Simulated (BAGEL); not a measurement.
# CH6MgOSi (SMILES [CH3][Mg][O][SiH3]): PBE0/cc-pVDZ (density fitting with qzvpp-jkfit)

Aim: the energy change on altering one bond length of CH6MgOSi at PBE0/cc-pVDZ (density fitting with qzvpp-jkfit), from 2 runs. 

Program for the calculation: BAGEL 1.2.2.

**1. The structure to begin with**

CH6MgOSi: 10 atoms, total charge 0, spin state singlet. As SMILES, `[CH3][Mg][O][SiH3]`. The shape is that of a PBE0-D4/def2-TZVP optimisation.

Bond lengths: C1–Mg2 2.069 Å, Mg2–O3 1.799 Å, O3–Si4 1.610 Å, C1–H5 1.094 Å, C1–H6 1.094 Å, C1–H7 1.094 Å, Si4–H8 1.494 Å, Si4–H9 1.494 Å, Si4–H10 1.493 Å. Some angles: C1–Mg2–O3 179.9°, Mg2–O3–Si4 179.9°, Mg2–C1–H5 111.5°, Mg2–C1–H6 111.5°, Mg2–C1–H7 111.5°, O3–Si4–H8 111.6°, O3–Si4–H9 111.6°, O3–Si4–H10 111.6°, H5–C1–H6 107.4°, H5–C1–H7 107.4°.

**2. The energy at PBE0/cc-pVDZ (density fitting with qzvpp-jkfit)**

Input file dft.json:

```json
{ "bagel" : [

{
  "title" : "molecule",
  "basis" : "cc-pvdz.json",
  "df_basis" : "qzvpp-jkfit",
  "angstrom" : true,
  "geometry" : [
    { "atom" : "C", "xyz" : [      -0.546800,       2.432300,      -1.324800 ] },
    { "atom" : "Mg", "xyz" : [      -0.141100,       0.649700,      -0.356200 ] },
    { "atom" : "O", "xyz" : [       0.213300,      -0.900300,       0.486200 ] },
    { "atom" : "Si", "xyz" : [       0.527900,      -2.286900,       1.240900 ] },
    { "atom" : "H", "xyz" : [       0.037600,       2.531000,      -2.244300 ] },
    { "atom" : "H", "xyz" : [      -0.310600,       3.294200,      -0.694000 ] },
    { "atom" : "H", "xyz" : [      -1.602800,       2.508500,      -1.599500 ] },
    { "atom" : "H", "xyz" : [       1.988900,      -2.448800,       1.505400 ] },
    { "atom" : "H", "xyz" : [      -0.173400,      -2.367000,       2.557200 ] },
    { "atom" : "H", "xyz" : [       0.090200,      -3.463800,       0.432300 ] }
  ]
},

{
  "title" : "ks",
  "xc_func" : "pbe0"
},

{
  "title" : "print",
  "file" : "orbitals.molden",
  "orbitals" : true
}

]}
```

The basis set cc-pVDZ is read from a file made from the Basis Set Exchange's data (not shown).

The run is started by

```bash
BAGEL_NUM_THREADS=1 BAGEL dft.json > dft.out
```

Log:

```text
* using 1 threads per process

  ===============================================================
  ===============================================================

  *** Geometry ***

  { "atom" : "C", "xyz" : [     -1.033302,      4.596381,     -2.503509 ] },
  { "atom" : "Mg", "xyz" : [     -0.266640,      1.227755,     -0.673120 ] },
  { "atom" : "O", "xyz" : [      0.403079,     -1.701320,      0.918785 ] },
  { "atom" : "Si", "xyz" : [      0.997586,     -4.321615,      2.344961 ] },
  { "atom" : "H", "xyz" : [      0.071054,      4.782897,     -4.241112 ] },
  { "atom" : "H", "xyz" : [     -0.586949,      6.225136,     -1.311470 ] },
  { "atom" : "H", "xyz" : [     -3.028853,      4.740378,     -3.022617 ] },
  { "atom" : "H", "xyz" : [      3.758476,     -4.627561,      2.844794 ] },
  { "atom" : "H", "xyz" : [     -0.327679,     -4.472982,      4.832408 ] },
  { "atom" : "H", "xyz" : [      0.170453,     -6.545633,      0.816929 ] },

  Number of auxiliary basis functions:      500

  Since a DF basis is specified, we compute 2- and 3-index integrals:
    o Being stored without compression. Storage requirement is 0.035 GB

  Number of basis functions:       94
  Number of electrons      :       46

    * METHOD: MOLECULE                             0.44

  *** Kohn-Sham DFT ***

    * Removing 16729 points whose weight is below 1.00e-10
    * Grid points: 132331

  === Nuclear Repulsion ===
   174.8697745296

       - DIIS with orbital gradients will be used.

  === KS iteration (pbe0 / cc-pvdz.json) ===
      0       -543.82423682          0.13899152           0.84
      1       -418.95310899          0.13462772           0.79
      2       -431.18595520          0.11090048           0.80
      3       -573.31440822          0.10548620           0.66
      4       -604.30621601          0.04391551           0.78
      5       -605.16787879          0.04029804           0.84
      6       -605.92472746          0.02091248           0.78
      7       -606.08253206          0.01238571           0.76
      8       -606.20741204          0.00202149           0.63
      9       -606.21045813          0.00056496           0.60
     10       -606.21058791          0.00038267           0.61
     11       -606.21069871          0.00001158           0.63
     12       -606.21069875          0.00001019           0.69
     13       -606.21069882          0.00000241           0.66
     14       -606.21069882          0.00000028           0.72
     15       -606.21069882          0.00000008           0.60
     16       -606.21069882          0.00000005           0.67
     17       -606.21069882          0.00000002           0.61
     18       -606.21069882          0.00000000           0.61
    * SCF iteration converged.

    * Permanent dipole moment:
           (    0.164619,    -0.716747,     0.389806) a.u.

    * METHOD: KS                                  14.46

    * METHOD: PRINT                                0.02

  ===============================================================
```

Run time: 15 s. Hardware: 1 thread of Intel Xeon Platinum 8488C (Sapphire Rapids), shared host; peak memory 0.56 GiB.

**3. The distorted shape, same level**

Input file dft.json:

```json
{ "bagel": [

{
  "title": "molecule",
  "basis": "cc-pvdz.json",
  "df_basis": "qzvpp-jkfit",
  "angstrom": "true",
  "geometry": [
    { "atom": "C", "xyz": [      -0.018803,       2.394200,      -1.187451 ] },
    { "atom": "Mg", "xyz": [       0.386897,       0.611600,      -0.218851 ] },
    { "atom": "O", "xyz": [       0.741297,      -0.938400,       0.623549 ] },
    { "atom": "Si", "xyz": [       1.055897,      -2.325000,       1.378249 ] },
    { "atom": "H", "xyz": [       0.565597,       2.492900,      -2.106951 ] },
    { "atom": "H", "xyz": [       0.217397,       3.256100,      -0.556651 ] },
    { "atom": "H", "xyz": [      -1.602800,       2.508500,      -1.599500 ] },
    { "atom": "H", "xyz": [       2.516897,      -2.486900,       1.642749 ] },
    { "atom": "H", "xyz": [       0.354597,      -2.405100,       2.694549 ] },
    { "atom": "H", "xyz": [       0.618197,      -3.501900,       0.569649 ] }
  ]
},

{
  "title": "ks",
  "xc_func": "pbe0"
},

{
  "title": "print",
  "file": "orbitals.molden",
  "orbitals": "true"
}

]}
```

The basis set cc-pVDZ is read from a file made from the Basis Set Exchange's data (not shown).

The run is started by

```bash
BAGEL_NUM_THREADS=1 BAGEL dft.json > dft.out
```

Log:

```text
* using 1 threads per process

  ===============================================================
  ===============================================================

  *** Geometry ***

  { "atom" : "C", "xyz" : [     -0.035533,      4.524382,     -2.243957 ] },
  { "atom" : "Mg", "xyz" : [      0.731129,      1.155756,     -0.413568 ] },
  { "atom" : "O", "xyz" : [      1.400848,     -1.773319,      1.178337 ] },
  { "atom" : "Si", "xyz" : [      1.995356,     -4.393613,      2.604513 ] },
  { "atom" : "H", "xyz" : [      1.068823,      4.710898,     -3.981560 ] },
  { "atom" : "H", "xyz" : [      0.410821,      6.153137,     -1.051918 ] },
  { "atom" : "H", "xyz" : [     -3.028853,      4.740378,     -3.022617 ] },
  { "atom" : "H", "xyz" : [      4.756246,     -4.699560,      3.104346 ] },
  { "atom" : "H", "xyz" : [      0.670091,     -4.544980,      5.091960 ] },
  { "atom" : "H", "xyz" : [      1.168223,     -6.617632,      1.076481 ] },

  Number of auxiliary basis functions:      500

  Since a DF basis is specified, we compute 2- and 3-index integrals:
    o Being stored without compression. Storage requirement is 0.035 GB

  Number of basis functions:       94
  Number of electrons      :       46

    * METHOD: MOLECULE                             0.36

  *** Kohn-Sham DFT ***

    * Removing 16170 points whose weight is below 1.00e-10
    * Grid points: 132890

  === Nuclear Repulsion ===
   173.3264881078

       - DIIS with orbital gradients will be used.

  === KS iteration (pbe0 / cc-pvdz.json) ===
      0       -544.56944728          0.13860925           0.73
      1       -421.49563205          0.13774556           0.85
      2       -432.46414926          0.11095875           0.85
      3       -571.87097548          0.09643447           0.76
      4       -603.89920844          0.04596259           0.62
      5       -592.62011093          0.07243731           0.70
      6       -603.25776688          0.04630166           0.73
      7       -603.26729156          0.04521151           0.74
      8       -606.06672497          0.00767850           0.78
      9       -606.12842507          0.00368839           0.68
     10       -606.13745952          0.00065731           0.63
     11       -606.13766136          0.00054465           0.63
     12       -606.13787405          0.00008325           0.63
     13       -606.13788036          0.00002507           0.62
     14       -606.13788076          0.00000810           0.61
     15       -606.13788080          0.00000365           0.60
     16       -606.13788081          0.00000043           0.63
     17       -606.13788081          0.00000018           0.62
     18       -606.13788081          0.00000005           0.62
     19       -606.13788081          0.00000001           0.59
    * SCF iteration converged.

    * Permanent dipole moment:
           (   -0.077353,    -0.660039,     0.307520) a.u.

    * METHOD: KS                                  14.79

    * METHOD: PRINT                                0.01

  ===============================================================
```

Wall time 16 s (1 thread of Intel Xeon Platinum 8488C (Sapphire Rapids), shared host); peak memory 0.57 GiB.

**4. Outcome**

Level: PBE0/cc-pVDZ (density fitting with qzvpp-jkfit).

| quantity | value |
| --- | --- |
| first shape: total energy | -606.21070 Eh |
| first shape: dipole moment | 2.12 D |
| first shape: HOMO energy | -7.47 eV |
| first shape: LUMO energy | -0.87 eV |
| first shape: HOMO–LUMO gap | 6.59 eV |
| distorted shape: total energy | -606.13788 Eh |
| distorted shape: dipole moment | 1.86 D |
| distorted shape: HOMO energy | -7.51 eV |
| distorted shape: LUMO energy | -1.20 eV |
| distorted shape: HOMO–LUMO gap | 6.31 eV |
| energy change with the C1–H7 bond stretched from 1.094 to 1.641 Å | 1.981 eV |

One bond (distorted shape) is far stretched, which a spin-restricted single reference describes badly; a broken-symmetry solution may lie lower. With the C1–H7 bond stretched from 1.094 to 1.641 Å the energy rises by 1.98 eV (191 kJ/mol). The first shape isn't relaxed at this level, so the change isn't measured from a minimum. A restricted reference can't describe the breaking bond well at this length.
